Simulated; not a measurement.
# Ga8H4N8 slab: single point

Aim: for Ga8H4N8 slab, 9 runs in a chain (single point).

Computed with an electronic-structure code (DFT PBE, scalar-relativistic, plane waves, PAW, unless a step's input says otherwise).

## 1. The system as given

The structure is monoclinic, space group Pm (No. 6). Conventional cell: a = 5.185 Å, b = 3.189 Å, c = 25.206 Å, α = 90.00°, β = 90.00°, γ = 90.00°. Around Ga (site symmetry m) lie 1 H at 1.57 Å and 3 N at 1.97 to 1.99 Å. Ga (site symmetry m) is surrounded by 4 N at 1.95 Å. N (site symmetry m) is surrounded by 4 Ga at 1.95 to 1.97 Å. Around N (site symmetry m) lie 4 Ga at 1.95 to 1.96 Å. Around Ga (site symmetry m) lie 4 N at 1.95 to 1.96 Å. Ga (site symmetry m) has 4 N at 1.96 Å as nearest neighbours. N (site symmetry m) is surrounded by 4 Ga at 1.96 Å. Only part of the 20 independent sites is listed.

As a file:

```cif
data_structure
_symmetry_space_group_name_H-M 'P 1'
_symmetry_Int_Tables_number 1
_cell_length_a 3.1890
_cell_length_b 5.1850
_cell_length_c 25.2059
_cell_angle_alpha 90.000
_cell_angle_beta 90.000
_cell_angle_gamma 90.000
_cell_volume 416.78
loop_
_atom_site_label
_atom_site_type_symbol
_atom_site_fract_x
_atom_site_fract_y
_atom_site_fract_z
_atom_site_occupancy
N1 N 0.00000 0.13143 0.31811 1
Ga1 Ga 0.00000 0.51363 0.31355 1
Ga2 Ga 0.50000 0.00000 0.35391 1
N2 N 0.50000 0.62300 0.35391 1
N3 N 0.50000 0.12392 0.42706 1
Ga3 Ga 0.50000 0.50244 0.42718 1
Ga4 Ga 0.00000 0.00183 0.46485 1
N4 N 0.00000 0.62379 0.46485 1
N5 N 0.00000 0.12368 0.53849 1
Ga5 Ga 0.00000 0.50179 0.53833 1
Ga6 Ga 0.50000 0.00254 0.57637 1
N6 N 0.50000 0.62400 0.57594 1
N7 N 0.50000 0.12307 0.64990 1
Ga7 Ga 0.50000 0.49845 0.64875 1
Ga8 Ga 0.00000 0.01212 0.69007 1
N8 N 0.00000 0.63041 0.68467 1
H1 H 0.00000 0.05908 0.28020 1
H2 H 0.00000 0.60823 0.25430 1
H3 H 0.00000 0.09326 0.74185 1
H4 H 0.00000 0.55664 0.72247 1
```

## 2. Single point: Ga8H4N8 slab, no spin

A dipole layer in the vacuum cancels the field that periodic copies would set up if the slab's two faces differ.

input.yaml

```yaml
crystal:
  lattice:
    - [3.189, 0.0, 0.0]
    - [0.0, 5.185, 0.0]
    - [0.0, 0.0, 25.20585]
  atoms:
    - { symbol: "N", position: [1.0, 0.131435, 0.318109] }
    - { symbol: Ga, position: [1.0, 0.513635, 0.313552] }
    - { symbol: Ga, position: [0.5, 0.0, 0.353909] }
    - { symbol: "N", position: [0.5, 0.623, 0.353909] }
    - { symbol: "N", position: [0.5, 0.123916, 0.427063] }
    - { symbol: Ga, position: [0.5, 0.50244, 0.427178] }
    - { symbol: Ga, position: [0.0, 0.00183, 0.464849] }
    - { symbol: "N", position: [0.0, 0.623789, 0.464852] }
    - { symbol: "N", position: [1.0, 0.123683, 0.538486] }
    - { symbol: Ga, position: [1.0, 0.50179, 0.538325] }
    - { symbol: Ga, position: [0.5, 0.002539, 0.576372] }
    - { symbol: "N", position: [0.5, 0.623996, 0.575939] }
    - { symbol: "N", position: [0.5, 0.123074, 0.649903] }
    - { symbol: Ga, position: [0.5, 0.498449, 0.648753] }
    - { symbol: Ga, position: [0.0, 0.012116, 0.690065] }
    - { symbol: "N", position: [0.0, 0.630406, 0.684672] }
    - { symbol: H, position: [1.0, 0.059085, 0.280197] }
    - { symbol: H, position: [1.0, 0.60823, 0.254297] }
    - { symbol: H, position: [0.0, 0.0932573472, 0.7418528928] }
    - { symbol: H, position: [0.0, 0.556643, 0.722474] }
scf:
  occupations: { method: fixed }
output:
  forces: true
hamiltonian:
  xc: pbe
kpoints:
  mp_grid: { grid: [4, 2, 1] }
efield:
  axis: 3
  dipole_correction: true
```

Run with:

```sh
$ dft run input.yaml --threads 8 --pin off --max-ram 20480MiB --backend cpu --events-out ev --progress --plain --runs-dir out
```

Standard output (excerpt; [...] marks lines left out):

```text
Warning: RAYON_NUM_THREADS=8 ignored (pool sized by the plan → 8); use --threads N
[...]
Pseudopotentials: kind: paw
Pseudopotential: N, paw, valence charge 5, recommended cutoff 420 eV (normal), N.paw
Pseudopotential: Ga, paw, valence charge 13, recommended cutoff 420 eV (normal), Ga.paw
Pseudopotential: H, paw, valence charge 1, recommended cutoff 420 eV (normal), H.paw
Functional definition: PBE
[...]
Crystal: 20 atoms, lattice volume = 416.778 Å³
Basis set: ecut = 420 eV, 8151 PW (Γ), exchange–correlation on 48×72×360 points (8 copies of the dense FFT grid, shifted against one another)
Bands: 94, of which v1, the nominal top of the filled ones, is band 74 counted from 1 (73 counted from 0)
Symmetry: 2 space group operations
Space group: Pm (ITA 6), of the structure as read, at distance tolerance 7.5e-5 Å
k-points: 6 of 8
[...]
SCF iter   1: F=—  HF=-33406.441596 eV  |F-HF|=—  |Δ(HF+E_count)|=         —  Δρ=1.73e-3  dr2=3.54e-2  ethr=1.77e-3  p=0.050 e·Å  D=2.17e-2 V/Å  ΔV_dip=-0.55 eV  dr2_dipole=5.60e-4  V_vac-E_F(+/−)=4.93/5.48 eV  ⟨swp⟩=5.5  Hψ=1963  notcnv=0  defer=106
[...]
density mixer auto → msr1: gapped (density of states about μ 0.01 of a free-electron gas's, 66 screened modes)
[...]
SCF iter   7: F=-33406.440841 eV  HF=-33406.440841 eV  |F-HF|=1.32e-7  |Δ(HF+E_count)|=   1.61e-6  Δρ=4.62e-6  dr2=7.71e-8  ethr=6.76e-11  p=0.037 e·Å  D=1.59e-2 V/Å  ΔV_dip=-0.40 eV  dr2_dipole=2.79e-9  V_vac-E_F(+/−)=5.24/5.64 eV  ⟨swp⟩=19.0  Hψ=3748  notcnv=0
[...]
SCF converged after 7 iterations
Free energy (F): -33406.440841 eV
[...]
E sigma→0 (E₀):  -33406.440841 eV
Fermi energy:    1.387764 eV
Dipole field:    D = 0.015835 V/Å  (p = 0.036471 e·Å, saw-weighted, corrected)
Work function:   Φ+ = 5.2404 eV   Φ− = 5.6396 eV
Levels:          The Fermi level and band energies are counted from a zero that moves with the ramp; work functions are not
[...]
--- Forces (eV/Å), atoms counted from 1 ---
  atom   1  N      0.00000000    -0.00061400    -0.00041199
  atom   2  Ga     0.00000000    -0.00107626    -0.00050875
  atom   3  Ga     0.00000000    -0.10017605     0.15675426
  atom   4  N      0.00000000     0.10194903    -0.15425789
  atom   5  N      0.00000000    -0.00015035    -0.00196258
  atom   6  Ga     0.00000000    -0.00236254    -0.00311689
  atom   7  Ga     0.00000000     0.00451763     0.00192361
  atom   8  N      0.00000000     0.00036123     0.00597050
[...]
--- Band table (eV; the first three rows and the last of 6) ---
[...]
```

Run time: 3.8 s. Hardware: 8 threads of Arm Neoverse V1, shared host; peak memory 1.1 GiB.

## 3. Single point

Edit input.yaml of step 2 so:

```diff
@@ -24,3 +24,3 @@
     - { symbol: H, position: [1.0, 0.60823, 0.254297] }
-    - { symbol: H, position: [0.0, 0.0932573472, 0.7418528928] }
+    - { symbol: H, position: [0.0, 0.096807143, 0.7441185249] }
     - { symbol: H, position: [0.0, 0.556643, 0.722474] }
```

Run with:

```sh
$ dft run input.yaml --threads 8 --pin off --max-ram 20480MiB --backend cpu --events-out ev --progress --plain --runs-dir out
```

Standard output (excerpt; [...] marks lines left out):

```text
Warning: RAYON_NUM_THREADS=8 ignored (pool sized by the plan → 8); use --threads N
[...]
[... 5 set-up lines as earlier in the session ...]
[...]
Crystal: 20 atoms, lattice volume = 416.778 Å³
Basis set: ecut = 420 eV, 8151 PW (Γ), exchange–correlation on 48×72×360 points (8 copies of the dense FFT grid, shifted against one another)
Bands: 94, of which v1, the nominal top of the filled ones, is band 74 counted from 1 (73 counted from 0)
[... 2 set-up lines as earlier in the session ...]
k-points: 6 of 8
[...]
SCF converged after 7 iterations
Free energy (F): -33406.636634 eV
[...]
E sigma→0 (E₀):  -33406.636634 eV
Fermi energy:    1.356911 eV
Dipole field:    D = 0.010830 V/Å  (p = 0.024945 e·Å, saw-weighted, corrected)
Work function:   Φ+ = 5.3651 eV   Φ− = 5.6381 eV
Levels:          The Fermi level and band energies are counted from a zero that moves with the ramp; work functions are not
[...]
--- Forces (eV/Å), atoms counted from 1 ---
  atom   1  N      0.00000000    -0.00057456    -0.00029198
  atom   2  Ga     0.00000000    -0.00092270    -0.00044460
  atom   3  Ga     0.00000000    -0.10046596     0.15667655
  atom   4  N      0.00000000     0.10194332    -0.15464471
  atom   5  N      0.00000000    -0.00007738    -0.00135091
  atom   6  Ga     0.00000000    -0.00162648    -0.00261194
  atom   7  Ga     0.00000000     0.00315773     0.00128142
  atom   8  N      0.00000000     0.00027876     0.00443739
[...]
--- Band table (eV; the first three rows and the last of 6) ---
[...]
```

Run time: 3.8 s. Hardware: 8 threads of Arm Neoverse V1, shared host; peak memory 1 GiB.

## 4. Single point

Edit input.yaml of step 3 so:

```diff
@@ -24,3 +24,3 @@
     - { symbol: H, position: [1.0, 0.60823, 0.254297] }
-    - { symbol: H, position: [0.0, 0.096807143, 0.7441185249] }
+    - { symbol: H, position: [0.0, 0.1009485715, 0.7467617625] }
     - { symbol: H, position: [0.0, 0.556643, 0.722474] }
```

Run with:

```sh
$ dft run input.yaml --threads 8 --pin off --max-ram 20480MiB --backend cpu --events-out ev --progress --plain --runs-dir out
```

Standard output (excerpt; [...] marks lines left out):

```text
Warning: RAYON_NUM_THREADS=8 ignored (pool sized by the plan → 8); use --threads N
[...]
[... 5 set-up lines as earlier in the session ...]
[...]
Crystal: 20 atoms, lattice volume = 416.778 Å³
Basis set: ecut = 420 eV, 8151 PW (Γ), exchange–correlation on 48×72×360 points (8 copies of the dense FFT grid, shifted against one another)
Bands: 94, of which v1, the nominal top of the filled ones, is band 74 counted from 1 (73 counted from 0)
[... 2 set-up lines as earlier in the session ...]
k-points: 6 of 8
[...]
SCF converged after 7 iterations
Free energy (F): -33406.758906 eV
[...]
E sigma→0 (E₀):  -33406.758906 eV
Fermi energy:    1.318368 eV
Dipole field:    D = 0.004634 V/Å  (p = 0.010674 e·Å, saw-weighted, corrected)
Work function:   Φ+ = 5.5193 eV   Φ− = 5.6361 eV
Levels:          The Fermi level and band energies are counted from a zero that moves with the ramp; work functions are not
[...]
--- Forces (eV/Å), atoms counted from 1 ---
  atom   1  N      0.00000000    -0.00051908    -0.00010074
  atom   2  Ga     0.00000000    -0.00074853    -0.00039655
  atom   3  Ga     0.00000000    -0.10080721     0.15653394
  atom   4  N      0.00000000     0.10193381    -0.15504167
  atom   5  N      0.00000000     0.00001291    -0.00057436
  atom   6  Ga     0.00000000    -0.00076665    -0.00207098
  atom   7  Ga     0.00000000     0.00155009     0.00043610
  atom   8  N      0.00000000     0.00018015     0.00269063
[...]
--- Band table (eV; the first three rows and the last of 6) ---
[...]
```

Run time: 3.8 s. Hardware: 8 threads of Arm Neoverse V1, shared host; peak memory 1 GiB.

## 5. Single point

Edit input.yaml of step 4 so:

```diff
@@ -24,3 +24,3 @@
     - { symbol: H, position: [1.0, 0.60823, 0.254297] }
-    - { symbol: H, position: [0.0, 0.1009485715, 0.7467617625] }
+    - { symbol: H, position: [0.0, 0.10509, 0.749405] }
     - { symbol: H, position: [0.0, 0.556643, 0.722474] }
```

Run with:

```sh
$ dft run input.yaml --threads 8 --pin off --max-ram 20480MiB --backend cpu --events-out ev --progress --plain --runs-dir out
```

Standard output (excerpt; [...] marks lines left out):

```text
Warning: RAYON_NUM_THREADS=8 ignored (pool sized by the plan → 8); use --threads N
[...]
[... 5 set-up lines as earlier in the session ...]
[...]
Crystal: 20 atoms, lattice volume = 416.778 Å³
Basis set: ecut = 420 eV, 8151 PW (Γ), exchange–correlation on 48×72×360 points (8 copies of the dense FFT grid, shifted against one another)
Bands: 94, of which v1, the nominal top of the filled ones, is band 74 counted from 1 (73 counted from 0)
[... 2 set-up lines as earlier in the session ...]
k-points: 6 of 8
[...]
SCF converged after 7 iterations
Free energy (F): -33406.794406 eV
[...]
E sigma→0 (E₀):  -33406.794406 eV
Fermi energy:    1.277667 eV
Dipole field:    D = -0.001868 V/Å  (p = -0.004304 e·Å, saw-weighted, corrected)
Work function:   Φ+ = 5.6810 eV   Φ− = 5.6339 eV
Levels:          The Fermi level and band energies are counted from a zero that moves with the ramp; work functions are not
[...]
--- Forces (eV/Å), atoms counted from 1 ---
  atom   1  N      0.00000000    -0.00046724     0.00012369
  atom   2  Ga     0.00000000    -0.00057745    -0.00037234
  atom   3  Ga     0.00000000    -0.10115630     0.15634238
  atom   4  N      0.00000000     0.10192658    -0.15537555
  atom   5  N      0.00000000     0.00010603     0.00025643
  atom   6  Ga     0.00000000     0.00008895    -0.00158773
  atom   7  Ga     0.00000000    -0.00006879    -0.00051030
  atom   8  N      0.00000000     0.00008361     0.00099832
[...]
--- Band table (eV; the first three rows and the last of 6) ---
[...]
```

It took 3.8 s on 8 threads of Arm Neoverse V1, shared host; peak memory 1.1 GiB.

## 6. Single point

Edit input.yaml of step 5 so:

```diff
@@ -24,3 +24,3 @@
     - { symbol: H, position: [1.0, 0.60823, 0.254297] }
-    - { symbol: H, position: [0.0, 0.10509, 0.749405] }
+    - { symbol: H, position: [0.0, 0.1092314285, 0.7520482375] }
     - { symbol: H, position: [0.0, 0.556643, 0.722474] }
```

Run with:

```sh
$ dft run input.yaml --threads 8 --pin off --max-ram 20480MiB --backend cpu --events-out ev --progress --plain --runs-dir out
```

Standard output (excerpt; [...] marks lines left out):

```text
[...]
SCF converged after 7 iterations
Free energy (F): -33406.765382 eV
[...]
E sigma→0 (E₀):  -33406.765382 eV
Fermi energy:    1.235384 eV
Dipole field:    D = -0.008567 V/Å  (p = -0.019731 e·Å, saw-weighted, corrected)
Work function:   Φ+ = 5.8476 eV   Φ− = 5.6317 eV
Levels:          The Fermi level and band energies are counted from a zero that moves with the ramp; work functions are not
[...]
--- Forces (eV/Å), atoms counted from 1 ---
  atom   1  N      0.00000000    -0.00041404     0.00034973
  atom   2  Ga     0.00000000    -0.00041169    -0.00035310
  atom   3  Ga     0.00000000    -0.10150293     0.15613582
  atom   4  N      0.00000000     0.10192363    -0.15568897
  atom   5  N      0.00000000     0.00020110     0.00110647
  atom   6  Ga     0.00000000     0.00092985    -0.00112910
  atom   7  Ga     0.00000000    -0.00168643    -0.00151799
  atom   8  N      0.00000000    -0.00000768    -0.00065356
[...]
--- Band table (eV; the first three rows and the last of 6) ---
[...]
```

Run time: 3.8 s. Hardware: 8 threads of Arm Neoverse V1, shared host; peak memory 1.1 GiB.

## 7. Single point

Edit input.yaml of step 6 so:

```diff
@@ -24,3 +24,3 @@
     - { symbol: H, position: [1.0, 0.60823, 0.254297] }
-    - { symbol: H, position: [0.0, 0.1092314285, 0.7520482375] }
+    - { symbol: H, position: [0.0, 0.113372857, 0.7546914751] }
     - { symbol: H, position: [0.0, 0.556643, 0.722474] }
```

Run with:

```sh
$ dft run input.yaml --threads 8 --pin off --max-ram 20480MiB --backend cpu --events-out ev --progress --plain --runs-dir out
```

Standard output (excerpt; [...] marks lines left out):

```text
[...]
SCF converged after 7 iterations
Free energy (F): -33406.688770 eV
[...]
E sigma→0 (E₀):  -33406.688770 eV
Fermi energy:    1.192088 eV
Dipole field:    D = -0.015354 V/Å  (p = -0.035364 e·Å, saw-weighted, corrected)
Work function:   Φ+ = 6.0167 eV   Φ− = 5.6297 eV
Levels:          The Fermi level and band energies are counted from a zero that moves with the ramp; work functions are not
[...]
--- Forces (eV/Å), atoms counted from 1 ---
  atom   1  N      0.00000000    -0.00036596     0.00052745
  atom   2  Ga     0.00000000    -0.00025114    -0.00031424
  atom   3  Ga     0.00000000    -0.10184611     0.15593895
  atom   4  N      0.00000000     0.10192863    -0.15600748
  atom   5  N      0.00000000     0.00029591     0.00195653
  atom   6  Ga     0.00000000     0.00174553    -0.00068408
  atom   7  Ga     0.00000000    -0.00328741    -0.00256502
  atom   8  N      0.00000000    -0.00009093    -0.00226438
[...]
--- Band table (eV; the first three rows and the last of 6) ---
[...]
```

It took 3.8 s on 8 threads of Arm Neoverse V1, shared host; peak memory 1.1 GiB.

## 8. Single point

Edit input.yaml of step 7 so:

```diff
@@ -24,3 +24,3 @@
     - { symbol: H, position: [1.0, 0.60823, 0.254297] }
-    - { symbol: H, position: [0.0, 0.113372857, 0.7546914751] }
+    - { symbol: H, position: [0.0, 0.1181059181, 0.7577123179] }
     - { symbol: H, position: [0.0, 0.556643, 0.722474] }
```

Run with:

```sh
$ dft run input.yaml --threads 8 --pin off --max-ram 20480MiB --backend cpu --events-out ev --progress --plain --runs-dir out
```

Standard output (excerpt; [...] marks lines left out):

```text
Warning: RAYON_NUM_THREADS=8 ignored (pool sized by the plan → 8); use --threads N
[...]
[... 5 set-up lines as earlier in the session ...]
[...]
Crystal: 20 atoms, lattice volume = 416.778 Å³
Basis set: ecut = 420 eV, 8151 PW (Γ), exchange–correlation on 48×72×360 points (8 copies of the dense FFT grid, shifted against one another)
Bands: 94, of which v1, the nominal top of the filled ones, is band 74 counted from 1 (73 counted from 0)
[... 2 set-up lines as earlier in the session ...]
k-points: 6 of 8
[...]
SCF converged after 7 iterations
Free energy (F): -33406.559342 eV
[...]
E sigma→0 (E₀):  -33406.559342 eV
Fermi energy:    1.142042 eV
Dipole field:    D = -0.023122 V/Å  (p = -0.053256 e·Å, saw-weighted, corrected)
Work function:   Φ+ = 6.2105 eV   Φ− = 5.6277 eV
Levels:          The Fermi level and band energies are counted from a zero that moves with the ramp; work functions are not
[...]
--- Forces (eV/Å), atoms counted from 1 ---
  atom   1  N      0.00000000    -0.00030563     0.00071297
  atom   2  Ga     0.00000000    -0.00007566    -0.00026320
  atom   3  Ga     0.00000000    -0.10222261     0.15573142
  atom   4  N      0.00000000     0.10193123    -0.15639394
  atom   5  N      0.00000000     0.00040573     0.00287837
  atom   6  Ga     0.00000000     0.00264484    -0.00017003
  atom   7  Ga     0.00000000    -0.00508646    -0.00378239
  atom   8  N      0.00000000    -0.00018083    -0.00405763
[...]
--- Band table (eV; the first three rows and the last of 6) ---
[...]
```

Wall time 3.8 s (8 threads of Arm Neoverse V1, shared host); peak memory 1.1 GiB.

## 9. Single point

Edit input.yaml of step 8 so:

```diff
@@ -24,3 +24,3 @@
     - { symbol: H, position: [1.0, 0.60823, 0.254297] }
-    - { symbol: H, position: [0.0, 0.1181059181, 0.7577123179] }
+    - { symbol: H, position: [0.0, 0.1240222445, 0.7614883715] }
     - { symbol: H, position: [0.0, 0.556643, 0.722474] }
```

Run with:

```sh
$ dft run input.yaml --threads 8 --pin off --max-ram 20480MiB --backend cpu --events-out ev --progress --plain --runs-dir out
```

Standard output (excerpt; [...] marks lines left out):

```text
[...]
SCF converged after 8 iterations
Free energy (F): -33406.355350 eV
[...]
E sigma→0 (E₀):  -33406.355350 eV
Fermi energy:    1.079724 eV
Dipole field:    D = -0.032643 V/Å  (p = -0.075186 e·Å, saw-weighted, corrected)
Work function:   Φ+ = 6.4489 eV   Φ− = 5.6261 eV
Levels:          The Fermi level and band energies are counted from a zero that moves with the ramp; work functions are not
[...]
--- Forces (eV/Å), atoms counted from 1 ---
  atom   1  N      0.00000000    -0.00025319     0.00083488
  atom   2  Ga     0.00000000     0.00016096    -0.00016462
  atom   3  Ga     0.00000000    -0.10270737     0.15553339
  atom   4  N      0.00000000     0.10191161    -0.15689386
  atom   5  N      0.00000000     0.00056149     0.00389182
  atom   6  Ga     0.00000000     0.00369537     0.00044255
  atom   7  Ga     0.00000000    -0.00724758    -0.00532923
  atom   8  N      0.00000000    -0.00028231    -0.00621526
[...]
--- Band table (eV; the first three rows and the last of 6) ---
[...]
```

Run time: 3.8 s. Hardware: 8 threads of Arm Neoverse V1, shared host; peak memory 1.1 GiB.

## 10. Single point

Edit input.yaml of step 9 so:

```diff
@@ -24,3 +24,3 @@
     - { symbol: H, position: [1.0, 0.60823, 0.254297] }
-    - { symbol: H, position: [0.0, 0.1240222445, 0.7614883715] }
+    - { symbol: H, position: [0.0, 0.1317134688, 0.7663972412] }
     - { symbol: H, position: [0.0, 0.556643, 0.722474] }
```

Run with:

```sh
$ dft run input.yaml --threads 8 --pin off --max-ram 20480MiB --backend cpu --events-out ev --progress --plain --runs-dir out
```

Standard output (excerpt; [...] marks lines left out):

```text
[...]
SCF converged after 8 iterations
Free energy (F): -33406.049675 eV
[...]
E sigma→0 (E₀):  -33406.049675 eV
Fermi energy:    1.000945 eV
Dipole field:    D = -0.044631 V/Å  (p = -0.102796 e·Å, saw-weighted, corrected)
Work function:   Φ+ = 6.7482 eV   Φ− = 5.6233 eV
Levels:          The Fermi level and band energies are counted from a zero that moves with the ramp; work functions are not
[...]
--- Forces (eV/Å), atoms counted from 1 ---
  atom   1  N      0.00000000    -0.00016045     0.00111658
  atom   2  Ga     0.00000000     0.00039952    -0.00011487
  atom   3  Ga     0.00000000    -0.10325552     0.15517519
  atom   4  N      0.00000000     0.10190125    -0.15739357
  atom   5  N      0.00000000     0.00073778     0.00521022
  atom   6  Ga     0.00000000     0.00492989     0.00109367
  atom   7  Ga     0.00000000    -0.00987946    -0.00745644
  atom   8  N      0.00000000    -0.00038677    -0.00864189
[...]
--- Band table (eV; the first three rows and the last of 6) ---
[...]
```

It took 3.8 s on 8 threads of Arm Neoverse V1, shared host; peak memory 1.1 GiB.

## 11. The runs side by side

```
step  energy above the lowest (eV)  gap on the mesh (eV)   time
   2                         0.354                  2.64  3.8 s
   3                         0.158                  2.64  3.8 s
   4                         0.036                  2.63  3.8 s
   5                         0.000                  2.62  3.8 s
   6                         0.029                  2.61  3.8 s
   7                         0.106                  2.60  3.8 s
   8                         0.235                  2.59  3.8 s
   9                         0.439                  2.58  3.8 s
  10                         0.745                  2.55  3.8 s
```

In words: The values hold for the settings typed; their convergence was not tested in this session.

These are semilocal Kohn-Sham gaps, which aren't the measured quantity.
